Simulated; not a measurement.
# Cd2P3: one candidate structure, part 2 of 3

Aim: relax Cd2P3 from this start, A-type sesquioxide type (P-3m1, No. 164), and see where it ends.

DFT r2SCAN, scalar-relativistic, plane waves, PAW.

## Step 3: Rough relaxation on the coarse mesh

input.yaml

```yaml
crystal:
  lattice:
    - [4.1629223885, 0.0, 0.0]
    - [-2.0814611943, 3.6051965424, 0.0]
    - [0.0, 0.0, 6.4768310258]
  atoms:
    - { symbol: Cd, position: [0.3333333333, 0.6666666667, 0.245] }
    - { symbol: Cd, position: [0.6666666667, 0.3333333333, 0.755] }
    - { symbol: P, position: [0.0, 0.0, 0.0] }
    - { symbol: P, position: [0.3333333333, 0.6666666667, 0.645] }
    - { symbol: P, position: [0.6666666667, 0.3333333333, 0.355] }
basis:
  ecutwfc: 500
kpoints:
  mp_grid: { grid: [6, 6, 4] }
hamiltonian:
  xc: r2scan
scf:
  occupations: { method: gaussian, width: 0.1 }
  lower_state_search: "off"
output:
  forces: true
  stress: true
  eigenvalues: true
relax:
  adjacent_minimum: "off"
  f_tol: 0.04
  max_steps: 70
  cell: { stress_tol: 0.4 }
```

Launch:

```console
dft run input.yaml --threads 1 --pin off --max-ram 2560MiB --backend cpu --events-out ev --progress --plain --runs-dir out
```

Log:

```text
Warning: RAYON_NUM_THREADS=1 ignored (pool sized by the plan → 1); use --threads N
Engine: dft, aarch64-unknown-linux-gnu
Pseudopotentials: kind: paw
Pseudopotential: Cd, paw, valence charge 20, recommended cutoff 500 eV (meta_gga), Cd.paw
Pseudopotential: P, paw, valence charge 5, recommended cutoff 500 eV (meta_gga), P.paw
Functional definition: r2SCAN
  parameter k0 = 0.174
  parameter k1 = 0.065
  parameter a1 = 4.9479
  exchange = r2scan_x(k0 = k0, k1 = k1, a1 = a1)
  correlation = r2scan_c
Crystal: 5 atoms, lattice volume = 97.205 Å³
Basis set: ecut = 500 eV, 2465 PW (Γ), exchange–correlation on 128×128×192 points (64 copies of the dense FFT grid, shifted against one another)
Bands: 33, of which v1, the nominal top of the filled ones, is band 28 counted from 1 (27 counted from 0)
Symmetry: 12 space group operations
Space group: P-3m1 (ITA 164), of the structure as read, at distance tolerance 4.6e-5 Å
k-points: 24 of 144
Non-local potential: Cd, projectors of the file, l = 0: 3, l = 1: 2, l = 2: 2, l = 3: 1
Non-local potential: P, projectors of the file, l = 0: 2, l = 1: 2, l = 2: 2
PAW form: soft (Blöchl's): semilocal exchange-correlation on the pseudo side does not see the compensation charge
PAW frozen core: Cd, regenerated for the run's functional (the file was generated under x = pbe(κ = 0.804, μ = 0.2195149727645171), c = pbe(β = 0.06672455060314922))
PAW frozen core: P, regenerated for the run's functional (the file was generated under x = pbe(κ = 0.804, μ = 0.2195149727645171), c = pbe(β = 0.06672455060314922))
PAW one-centre angular grid: Cd, 590 points (default); XC on 160 Gauss nodes
PAW one-centre angular grid: P, 302 points (default); XC on 160 Gauss nodes
Initial density: superposition of atomic densities (neutral atoms: chi_scale 0, normalization atom), corrected by the library's trained network
Initial wavefunctions: pseudopotential atomic-orbital guess
Functional: x = r2scan, c = r2scan; τ floored in thin density (d = 2e-4 eV/Å³)
SCF iter   1: F=-18810.665540 eV  HF=-18810.649479 eV  |F-HF|=1.61e-2  |Δ(HF+E_count)|=         —  Δρ=5.85e-3  dr2=2.73e-2  dr2_τ=2.37e-2  ethr=1.77e-3  ⟨swp⟩=7.1  Hψ=3633  notcnv=0
preconditioner: auto → LDOS  [insulator: Δε(μ)=0.152 eV  Ē_g=10.360 eV  σ=0.100 eV  W_gap=0.59  n_scr=22 (ndim 8)  ℏωp=23.5 eV  f_vac=0.017  D(μ)=1.85/eV (n_scr^D=8)  ε∞_Penn≈6.2  β→1.0]
SCF iter   2: F=-18810.676865 eV  HF=-18810.681449 eV  |F-HF|=4.58e-3  |Δ(HF+E_count)|=   3.20e-2  Δρ=2.42e-3  dr2=5.47e-3  dr2_τ=3.25e-4  ethr=4.96e-5  ⟨swp⟩=2.7  Hψ=1742  notcnv=0  defer=17
SCF iter   3: F=-18810.680104 eV  HF=-18810.680307 eV  |F-HF|=2.03e-4  |Δ(HF+E_count)|=   1.14e-3  Δρ=7.09e-4  dr2=3.89e-4  dr2_τ=1.14e-5  ethr=9.95e-6  ⟨swp⟩=2.0  Hψ=1483  notcnv=0  defer=17
SCF iter   4: F=-18810.680251 eV  HF=-18810.680253 eV  |F-HF|=1.98e-6  |Δ(HF+E_count)|=   5.42e-5  Δρ=1.41e-4  dr2=1.73e-5  dr2_τ=1.97e-6  ethr=7.08e-7  ⟨swp⟩=2.1  Hψ=1494  notcnv=0  defer=17
SCF iter   5: F=-18810.680265 eV  HF=-18810.680267 eV  |F-HF|=2.70e-6  |Δ(HF+E_count)|=   1.45e-5  Δρ=5.80e-5  dr2=4.04e-6  dr2_τ=2.40e-7  ethr=3.14e-8  ⟨swp⟩=2.6  Hψ=1290  notcnv=0  defer=17
SCF iter   6: F=-18810.680267 eV  HF=-18810.680267 eV  |F-HF|=1.29e-7  |Δ(HF+E_count)|=   6.61e-7  Δρ=1.07e-5  dr2=7.63e-8  dr2_τ=6.12e-9  ethr=1.82e-10  ⟨swp⟩=9.0  Hψ=4431  notcnv=0
SCF 1 converged in 6 iterations: F = -18810.680267 eV  dr2 = 7.63e-8
relax step   1: F+E_penalty+E_count = -18810.68026693 eV  Δ(F+E_penalty+E_count) = +0.000e0 eV  max|allowed force component| = 1.467e0 eV/Å  Δτ_max = 0.0000 Å  P = +8.033 GPa  Ω = 97.205 Å³  (6 SCF iters, dr2 threshold 1.00e-7 eV, accepted)
Crystal: 5 atoms, lattice volume = 103.985 Å³
Basis set: ecut = 500 eV, 2621 PW (Γ), exchange–correlation on 128×128×192 points (64 copies of the dense FFT grid, shifted against one another)
Initial density: handed on by an earlier stage of this run
Initial wavefunctions: those handed on with the density
iter 1 solved again at ethr=1.96e-4 eV; its pass at ethr=3.10e-3 eV (dr2=1.08e-1 eV) is discarded
SCF iter   1: F=-18810.939067 eV  HF=-18809.574983 eV  |F-HF|=1.36e0  |Δ(HF+E_count)|=         —  Δρ=1.27e-2  dr2=1.09e-1  dr2_τ=6.25e0  ethr=1.96e-4  ⟨swp⟩=1.6  Hψ=4810  notcnv=0
preconditioner: auto → LDOS  [metal: Δε(μ)=0.019 eV  Ē_g=9.899 eV  σ=0.100 eV  W_gap=0.11  n_scr=22 (ndim 8)  ℏωp=22.7 eV  f_vac=0.033  D(μ)=2.25/eV (n_scr^D=22)  β→1.0]
SCF iter   2: F=-18811.006556 eV  HF=-18811.126113 eV  |F-HF|=1.20e-1  |Δ(HF+E_count)|=    1.55e0  Δρ=1.22e-2  dr2=1.58e-1  dr2_τ=4.47e-3  ethr=1.96e-4  ⟨swp⟩=3.0  Hψ=1790  notcnv=0
SCF iter   3: F=-18811.074451 eV  HF=-18811.079683 eV  |F-HF|=5.23e-3  |Δ(HF+E_count)|=   4.64e-2  Δρ=3.57e-3  dr2=1.34e-2  dr2_τ=2.42e-4  ethr=1.96e-4  ⟨swp⟩=2.0  Hψ=1579  notcnv=0  defer=16
SCF iter   4: F=-18811.077830 eV  HF=-18811.078267 eV  |F-HF|=4.38e-4  |Δ(HF+E_count)|=   1.42e-3  Δρ=7.99e-4  dr2=7.60e-4  dr2_τ=5.27e-5  ethr=2.44e-5  ⟨swp⟩=2.2  Hψ=1462  notcnv=0  defer=16
SCF iter   5: F=-18811.078167 eV  HF=-18811.078204 eV  |F-HF|=3.70e-5  |Δ(HF+E_count)|=   6.34e-5  Δρ=3.62e-4  dr2=7.31e-5  dr2_τ=6.38e-6  ethr=1.38e-6  ⟨swp⟩=2.2  Hψ=1376  notcnv=0  defer=16
SCF iter   6: F=-18811.078185 eV  HF=-18811.078201 eV  |F-HF|=1.60e-5  |Δ(HF+E_count)|=   2.86e-6  Δρ=1.10e-4  dr2=2.71e-5  dr2_τ=7.95e-7  ethr=1.33e-7  ⟨swp⟩=2.0  Hψ=1395  notcnv=0  defer=16
SCF iter   7: F=-18811.078199 eV  HF=-18811.078199 eV  |F-HF|=3.65e-7  |Δ(HF+E_count)|=   2.45e-6  Δρ=1.86e-5  dr2=2.04e-7  dr2_τ=1.67e-8  ethr=9.09e-10  ⟨swp⟩=8.9  Hψ=4447  notcnv=0
SCF 2 converged in 7 iterations: F = -18811.078199 eV  dr2 = 2.04e-7
relax step   2: F+E_penalty+E_count = -18811.07819899 eV  Δ(F+E_penalty+E_count) = -3.979e-1 eV  max|allowed force component| = 1.139e-1 eV/Å  Δτ_max = 0.1452 Å  P = +0.374 GPa  Ω = 103.985 Å³  energy of the carried Pulay correction = -2.217e-3 eV  (7 SCF iters, dr2 threshold 5.00e-7 eV, accepted)
Crystal: 5 atoms, lattice volume = 104.403 Å³
Basis set: ecut = 500 eV, 2657 PW (Γ), exchange–correlation on 128×128×192 points (64 copies of the dense FFT grid, shifted against one another)
iter 1 solved again at ethr=2.20e-6 eV; its pass at ethr=3.10e-3 eV (dr2=1.21e-3 eV) is discarded
SCF iter   1: F=-18811.079684 eV  HF=-18811.064903 eV  |F-HF|=1.48e-2  |Δ(HF+E_count)|=         —  Δρ=9.10e-4  dr2=1.32e-3  dr2_τ=3.11e-2  ethr=2.20e-6  ⟨swp⟩=3.0  Hψ=4179  notcnv=0
preconditioner: auto → LDOS  [metal: Δε(μ)=0.043 eV  Ē_g=9.861 eV  σ=0.100 eV  W_gap=0.24  n_scr=22 (ndim 8)  ℏωp=22.7 eV  f_vac=0.028  D(μ)=2.45/eV (n_scr^D=22)  β→1.0]
SCF iter   2: F=-18811.080848 eV  HF=-18811.081732 eV  |F-HF|=8.84e-4  |Δ(HF+E_count)|=   1.68e-2  Δρ=7.85e-4  dr2=1.31e-3  dr2_τ=2.64e-5  ethr=2.20e-6  ⟨swp⟩=2.2  Hψ=1594  notcnv=0
SCF iter   3: F=-18811.081391 eV  HF=-18811.081439 eV  |F-HF|=4.76e-5  |Δ(HF+E_count)|=   2.93e-4  Δρ=3.47e-4  dr2=1.52e-4  dr2_τ=2.26e-6  ethr=2.20e-6  ⟨swp⟩=2.0  Hψ=1254  notcnv=0
SCF iter   4: F=-18811.081421 eV  HF=-18811.081425 eV  |F-HF|=3.43e-6  |Δ(HF+E_count)|=   1.44e-5  Δρ=1.20e-4  dr2=6.95e-6  dr2_τ=8.39e-7  ethr=2.76e-7  ⟨swp⟩=2.0  Hψ=1431  notcnv=0
SCF iter   5: F=-18811.081422 eV  HF=-18811.081423 eV  |F-HF|=1.33e-6  |Δ(HF+E_count)|=   1.55e-6  Δρ=5.10e-5  dr2=3.18e-6  dr2_τ=4.25e-8  ethr=1.26e-8  ⟨swp⟩=2.4  Hψ=1490  notcnv=0
SCF iter   6: F=-18811.081423 eV  HF=-18811.081423 eV  |F-HF|=4.74e-8  |Δ(HF+E_count)|=   3.69e-7  Δρ=1.46e-5  dr2=1.79e-7  dr2_τ=4.20e-9  ethr=9.09e-10  ⟨swp⟩=5.0  Hψ=3901  notcnv=0
SCF 3 converged in 6 iterations: F = -18811.081423 eV  dr2 = 1.79e-7
relax step   3: F+E_penalty+E_count = -18811.08142263 eV  Δ(F+E_penalty+E_count) = -3.224e-3 eV  max|allowed force component| = 7.498e-2 eV/Å  Δτ_max = 0.0104 Å  P = +0.018 GPa  Ω = 104.403 Å³  energy of the carried Pulay correction = -2.349e-3 eV  (6 SCF iters, dr2 threshold 5.00e-7 eV, accepted)
[... from here on, the SCF cycles and remarks between the steps are left out ...]
relax step   4: F+E_penalty+E_count = -18811.09575426 eV  Δ(F+E_penalty+E_count) = -1.433e-2 eV  max|allowed force component| = 1.801e-1 eV/Å  Δτ_max = 0.0408 Å  P = -0.810 GPa  Ω = 105.155 Å³  energy of the carried Pulay correction = -2.584e-3 eV  (7 SCF iters, dr2 threshold 3.51e-7 eV, accepted)
relax step   5: F+E_penalty+E_count = -18811.14110230 eV  Δ(F+E_penalty+E_count) = -4.535e-2 eV  max|allowed force component| = 4.174e-1 eV/Å  Δτ_max = 0.0600 Å  P = -1.509 GPa  Ω = 105.516 Å³  energy of the carried Pulay correction = -2.697e-3 eV  (7 SCF iters, dr2 threshold 5.00e-7 eV, accepted)
relax step   6: F+E_penalty+E_count = -18811.32491529 eV  Δ(F+E_penalty+E_count) = -1.838e-1 eV  max|allowed force component| = 7.487e-1 eV/Å  Δτ_max = 0.1104 Å  P = -2.870 GPa  Ω = 106.199 Å³  energy of the carried Pulay correction = -2.909e-3 eV  (8 SCF iters, dr2 threshold 5.00e-7 eV, accepted)
relax step   7: F+E_penalty+E_count = -18811.89158454 eV  Δ(F+E_penalty+E_count) = -5.667e-1 eV  max|allowed force component| = 1.238e0 eV/Å  Δτ_max = 0.1949 Å  P = -1.839 GPa  Ω = 104.047 Å³  energy of the carried Pulay correction = -2.236e-3 eV  (9 SCF iters, dr2 threshold 5.00e-7 eV, accepted)
relax step   8: F+E_penalty+E_count = -18812.52005446 eV  Δ(F+E_penalty+E_count) = -6.285e-1 eV  max|allowed force component| = 1.187e0 eV/Å  Δτ_max = 0.1948 Å  P = +1.822 GPa  Ω = 101.334 Å³  energy of the carried Pulay correction = -1.368e-3 eV  (7 SCF iters, dr2 threshold 5.00e-7 eV, accepted)
relax step   9: F+E_penalty+E_count = -18812.67490380 eV  Δ(F+E_penalty+E_count) = -1.548e-1 eV  max|allowed force component| = 2.703e-1 eV/Å  Δτ_max = 0.1950 Å  P = +4.388 GPa  Ω = 101.654 Å³  energy of the carried Pulay correction = -1.472e-3 eV  (7 SCF iters, dr2 threshold 5.00e-7 eV, accepted)
relax step  10: F+E_penalty+E_count = -18812.88279148 eV  Δ(F+E_penalty+E_count) = -2.079e-1 eV  max|allowed force component| = 4.476e-1 eV/Å  Δτ_max = 0.1130 Å  P = +1.428 GPa  Ω = 107.346 Å³  energy of the carried Pulay correction = -3.261e-3 eV  (7 SCF iters, dr2 threshold 5.00e-7 eV, accepted)
relax step  11: F+E_penalty+E_count = -18812.99444898 eV  Δ(F+E_penalty+E_count) = -1.117e-1 eV  max|allowed force component| = 7.259e-1 eV/Å  Δτ_max = 0.1996 Å  P = -1.384 GPa  Ω = 115.995 Å³  energy of the carried Pulay correction = -5.799e-3 eV  (8 SCF iters, dr2 threshold 5.00e-7 eV, accepted)
relax step  12: F+E_penalty+E_count = -18813.01038070 eV  Δ(F+E_penalty+E_count) = -1.593e-2 eV  max|allowed force component| = 5.310e-1 eV/Å  Δτ_max = 0.0999 Å  P = -2.993 GPa  Ω = 119.894 Å³  energy of the carried Pulay correction = -6.878e-3 eV  (8 SCF iters, dr2 threshold 5.00e-7 eV, accepted)
relax step  13: F+E_penalty+E_count = -18813.29948319 eV  Δ(F+E_penalty+E_count) = -2.891e-1 eV  max|allowed force component| = 3.602e-1 eV/Å  Δτ_max = 0.1335 Å  P = -0.390 GPa  Ω = 114.690 Å³  energy of the carried Pulay correction = -5.429e-3 eV  (7 SCF iters, dr2 threshold 5.00e-7 eV, accepted)
relax step  14: F+E_penalty+E_count = -18813.02476368 eV  Δ(F+E_penalty+E_count) = +2.747e-1 eV  max|allowed force component| = 2.428e0 eV/Å  Δτ_max = 0.1624 Å  P = -0.980 GPa  Ω = 115.082 Å³  energy of the carried Pulay correction = -5.541e-3 eV  (7 SCF iters, dr2 threshold 5.00e-7 eV, rejected (line search))
relax step  15: F+E_penalty+E_count = -18813.33834433 eV  Δ(F+E_penalty+E_count) = -3.886e-2 eV  max|allowed force component| = 2.591e-1 eV/Å  Δτ_max = 0.0487 Å  P = +0.105 GPa  Ω = 113.953 Å³  energy of the carried Pulay correction = -5.219e-3 eV  (9 SCF iters, accepted)
relax step  16: F+E_penalty+E_count = -18813.34692111 eV  Δ(F+E_penalty+E_count) = -8.577e-3 eV  max|allowed force component| = 1.124e-1 eV/Å  Δτ_max = 0.0289 Å  P = -0.095 GPa  Ω = 113.688 Å³  energy of the carried Pulay correction = -5.142e-3 eV  (7 SCF iters, dr2 threshold 5.00e-7 eV, accepted)
relax step  17: F+E_penalty+E_count = -18813.35072501 eV  Δ(F+E_penalty+E_count) = -3.804e-3 eV  max|allowed force component| = 3.241e-2 eV/Å  Δτ_max = 0.0122 Å  P = -0.019 GPa  Ω = 113.801 Å³  energy of the carried Pulay correction = -5.175e-3 eV  (5 SCF iters, dr2 threshold 5.00e-7 eV, accepted)
relax step  18: F+E_penalty+E_count = -18813.37943496 eV  Δ(F+E_penalty+E_count) = -2.871e-2 eV  max|allowed force component| = 3.957e-2 eV/Å  Δτ_max = 0.0000 Å  P = +0.285 GPa  Ω = 113.801 Å³  stress off target by 8.52e-1 GPa  SCF on the basis re-selected at this cell (its energy is not comparable with the rows above)  (6 SCF iters)
relax step  19: F+E_penalty+E_count = -18813.38258129 eV  Δ(F+E_penalty+E_count) = -3.146e-3 eV  max|allowed force component| = 7.334e-3 eV/Å  Δτ_max = 0.0060 Å  P = +0.029 GPa  Ω = 114.170 Å³  energy of the carried Pulay correction = -9.332e-5 eV  (6 SCF iters, dr2 threshold 5.00e-7 eV, accepted)
iter 1 solved again at ethr=5.71e-8 eV; its pass at ethr=3.10e-3 eV (dr2=3.14e-5 eV) is discarded
SCF iter   1: F=-18813.382674 eV  HF=-18813.382674 eV  |F-HF|=7.37e-8  |Δ(HF+E_count)|=         —  Δρ=1.31e-5  dr2=9.47e-8  dr2_τ=3.33e-7  ethr=5.71e-8  ⟨swp⟩=5.2  Hψ=6308  notcnv=0
preconditioner: auto → LDOS  [metal: Δε(μ)=0.036 eV  Ē_g=10.229 eV  σ=0.100 eV  W_gap=0.20  n_scr=36 (ndim 8)  ℏωp=21.7 eV  f_vac=0.039  D(μ)=2.24/eV (n_scr^D=10)  β→1.0]
SCF iter   2: F=-18813.382671 eV  HF=-18813.382671 eV  |F-HF|=4.94e-8  |Δ(HF+E_count)|=   3.17e-6  Δρ=7.62e-6  dr2=5.43e-8  dr2_τ=2.58e-9  ethr=1.72e-10  ⟨swp⟩=3.0  Hψ=1832  notcnv=0
SCF iter   3: F=-18813.382671 eV  HF=-18813.382671 eV  |F-HF|=2.18e-11  |Δ(HF+E_count)|=   1.90e-8  Δρ=1.72e-6  dr2=2.56e-9  dr2_τ=2.66e-10  ethr=5.82e-12  ⟨swp⟩=6.7  Hψ=4528  notcnv=0
SCF 20 converged in 3 iterations: F = -18813.382671 eV  dr2 = 2.56e-9
relax step  20: F+E_penalty+E_count = -18813.38267059 eV  Δ(F+E_penalty+E_count) = -8.931e-5 eV  max|allowed force component| = 7.229e-3 eV/Å  Δτ_max = 0.0000 Å  P = +0.029 GPa  Ω = 114.170 Å³  stress off target by 7.61e-2 GPa  SCF on the basis re-selected at this cell (its energy is not comparable with the rows above)  (3 SCF iters)
basis re-selected at this cell: Δ(F+E_penalty+E_count) = -8.931e-5 eV, ΔP = +0.000 GPa vs the last step (what re-selecting the basis moved, of the pressure what is left beyond the Pulay correction that the steps carried, after the strain that the cell walked since its last selection, with what the two solves' SCF thresholds leave and, on support functions, any second-order correction that the steps lacked; it is no measure of the basis error at this ecutwfc). This SCF's stress stands 7.61e-2 GPa from its target on what of the cell is left free (relax.cell.stress_tol is 4.00e-1 GPa) and its largest allowed force component is 7.23e-3 eV/Å (relax.f_tol is 4.00e-2 eV/Å): within both
SCF converged after 3 iterations
Free energy (F): -18813.382671 eV
Harris-Foulkes:  -18813.382671 eV  (|F-HF|=2.18e-11)
Internal energy: -18813.371451 eV  (E = F + TS)
E sigma→0 (E₀):  -18813.377061 eV
Entropy (-TS):   -0.011219 eV (-2.244 meV/atom)
Fermi energy:    8.765274 eV
--- Per-component energies (eV) ---
  E_band       = -1025.871709
  E_kinetic    = 1217.643596
  E_local      = -9074.157741  (includes V_loc(G=0)·N_el)
  E_nonlocal   = 167.834377
  E_hartree    = 4224.222135
  E_xc         = -510.578082
  E_vxc        = -685.890015  (∫ρ·V_xc dr)
  E_paw        = -9938.011447  (= ΣΔE_a)
  E_vpaw       = -1143.520098  (= ΣTr[D̂ρ^β])
  E_aug_tail   = 0.000013  (compensation charges beyond the density's cutoff)
  E_vtau       = 43.769125  (kinetic-family band-sum trace: ∫τ·v_τ [+ j·A + Jᵃ·Aᵃ] dr)
  E_ewald      = -4898.922235
  E_core_change = -1.402068  (= ΣΔE_core)
  E_smearing   = -0.011219  (= −TS)
  E_closure    = -0.000000  (closes the sum)
  Σ components = -18813.382671   (vs F -18813.382671, Δ=0.00e0)
--- Forces (eV/Å), atoms counted from 1 ---
  atom   1  Cd    -0.00000000    -0.00000000     0.00722918
  atom   2  Cd     0.00000000     0.00000000    -0.00722918
  atom   3  P     -0.00000000    -0.00000000     0.00000000
  atom   4  P      0.00000000     0.00000000     0.00030361
  atom   5  P     -0.00000000    -0.00000000    -0.00030361
  max |Σ_I F_I| component: 1.48e-16 eV/Å
--- Stress (GPa, compression-positive) ---
        0.005064       0.000000      -0.000000
       -0.000000       0.005064      -0.000000
       -0.000000      -0.000000       0.076127
  P = ⅓ Tr σ = 0.0288 GPa (0.288 kbar)
--- Band table (eV; the first three rows and the last of 24) ---
  k-point 0: bands = ["-96.9179", "-96.9176", "-57.0723", "-57.0723", "-57.0712", "-57.0712", "-57.0627", "-57.0590", "-6.0521", "-3.0658", "-0.9830", "-0.6865", "-0.6865", "-0.4652", "-0.4652", "-0.3942", "-0.3628", "-0.3628", "-0.1622", "-0.1622", "1.0084", "4.7067", "4.7067", "5.0682", "6.4925", "6.6458", "8.7158", "8.7158", "9.5604", "9.5604", "11.0725", "13.0923", "13.9641"]
  k-point 1: bands = ["-96.9179", "-96.9177", "-57.0723", "-57.0723", "-57.0712", "-57.0712", "-57.0627", "-57.0590", "-6.0484", "-3.0860", "-0.9459", "-0.6880", "-0.6880", "-0.5327", "-0.4631", "-0.4631", "-0.3614", "-0.3614", "-0.1643", "-0.1643", "1.3526", "4.4190", "4.7066", "4.7066", "5.9681", "7.9331", "8.7549", "8.7549", "9.5063", "9.5063", "10.8453", "13.1074", "13.7716"]
  k-point 2: bands = ["-96.9179", "-96.9176", "-57.0723", "-57.0723", "-57.0712", "-57.0712", "-57.0627", "-57.0590", "-6.0446", "-3.1060", "-0.8851", "-0.6894", "-0.6894", "-0.6701", "-0.4611", "-0.4611", "-0.3600", "-0.3600", "-0.1665", "-0.1665", "1.7660", "3.7744", "4.7065", "4.7065", "5.8983", "8.8002", "8.8002", "8.8540", "9.4462", "9.4462", "10.4247", "13.1327", "13.5713"]
  k-point 23: bands = ["-96.9177", "-96.9177", "-57.0732", "-57.0725", "-57.0725", "-57.0716", "-57.0606", "-57.0606", "-3.2719", "-3.2719", "-2.6428", "-0.5512", "-0.5512", "-0.4299", "-0.4177", "-0.4177", "-0.4083", "-0.2366", "-0.2107", "-0.2107", "1.2078", "2.2514", "3.8675", "3.8675", "5.7078", "5.7078", "6.8252", "9.8989", "9.8989", "10.5775", "11.6691", "11.6691", "13.5934"]
--- Relaxed structure (18 steps of the walk, 17 accepted, 2 SCFs on fresh bases) ---
  F+E_penalty+E_count = -18813.38267059 eV   max|allowed force component| = 7.229e-3 eV/Å   (the final SCF, on the basis selected at the relaxed cell)
  cell:  # Å, volume = 114.1696 Å³
    - [3.9561669299004687, 2.743382288400423e-11, -3.3465153995236e-17]
    - [-1.9780834649739927, 3.42614106289198, 2.6792304791150817e-28]
    - [-5.206634365275117e-17, -3.006051752363552e-17, 8.42307536093533]
  atoms:
    - { symbol: Cd, position: [0.33333333333333326, 0.6666666666666666, 0.15522360721814998] }
    - { symbol: Cd, position: [0.6666666666666666, 0.3333333333333333, 0.8447763927818501] }
    - { symbol: P, position: [-1.5516829106531223e-34, -7.217391815684378e-35, -1.3391761102510255e-20] }
    - { symbol: P, position: [0.33333333333333326, 0.6666666666666666, 0.4597132269815966] }
    - { symbol: P, position: [0.6666666666666666, 0.3333333333333333, 0.540286773018403] }
```

Run time: 4.8 min. Hardware: 1 thread of Arm Neoverse V1, shared host; peak memory 0.65 GiB.

Step by step:

| step | energy from step 1 (eV/cell) | largest force component (eV/Å) | pressure (GPa) | volume (Å³) |
| --- | --- | --- | --- | --- |
| 1 | 0.0000 | 1.4668 | 8.03 | 97.21 |
| 2 | -0.3979 | 0.1139 | 0.37 | 103.98 |
| 3 | -0.4012 | 0.0750 | 0.02 | 104.40 |
| 4 | -0.4155 | 0.1801 | -0.81 | 105.15 |
| 5 | -0.4608 | 0.4174 | -1.51 | 105.52 |
| 6 | -0.6446 | 0.7487 | -2.87 | 106.20 |
| 7 | -1.2113 | 1.2384 | -1.84 | 104.05 |
| 8 | -1.8398 | 1.1872 | 1.82 | 101.33 |
| 9 | -1.9946 | 0.2703 | 4.39 | 101.65 |
| 10 | -2.2025 | 0.4476 | 1.43 | 107.35 |
| 11 | -2.3142 | 0.7259 | -1.38 | 116.00 |
| 12 | -2.3301 | 0.5310 | -2.99 | 119.89 |
| 13 | -2.6192 | 0.3602 | -0.39 | 114.69 |
| 14 | -2.3445 | 2.4281 | -0.98 | 115.08 |
| 15 | -2.6581 | 0.2591 | 0.11 | 113.95 |
| 16 | -2.6667 | 0.1124 | -0.10 | 113.69 |
| 17 | -2.6705 | 0.0324 | -0.02 | 113.80 |
| 18 | -2.6992 | 0.0396 | 0.29 | 113.80 |
| 19 | -2.7023 | 0.0073 | 0.03 | 114.17 |
| 20 | -2.7024 | 0.0072 | 0.03 | 114.17 |

Step 1 is the start. Steps 18, 20 each repeat the geometry before them on a plane-wave basis chosen anew, so the energy can jump there without any move. Step 14 was tried and not accepted.

|  | before | after | change |
| --- | --- | --- | --- |
| a (Å) | 4.163 | 3.956 | -5.0 % |
| b (Å) | 4.163 | 3.956 | -5.0 % |
| c (Å) | 6.477 | 8.423 | +30.0 % |
| volume (Å³/atom) | 19.44 | 22.83 | +17.5 % |
| shortest distance (Å) | 2.507 | 2.383 | -4.9 % |
| space group (0.01 Å) | P-3m1 | P-3m1 | same |

The run keeps the 12 symmetry operations of the start, so it could not have lowered the symmetry.

[end of part 2 of 3]
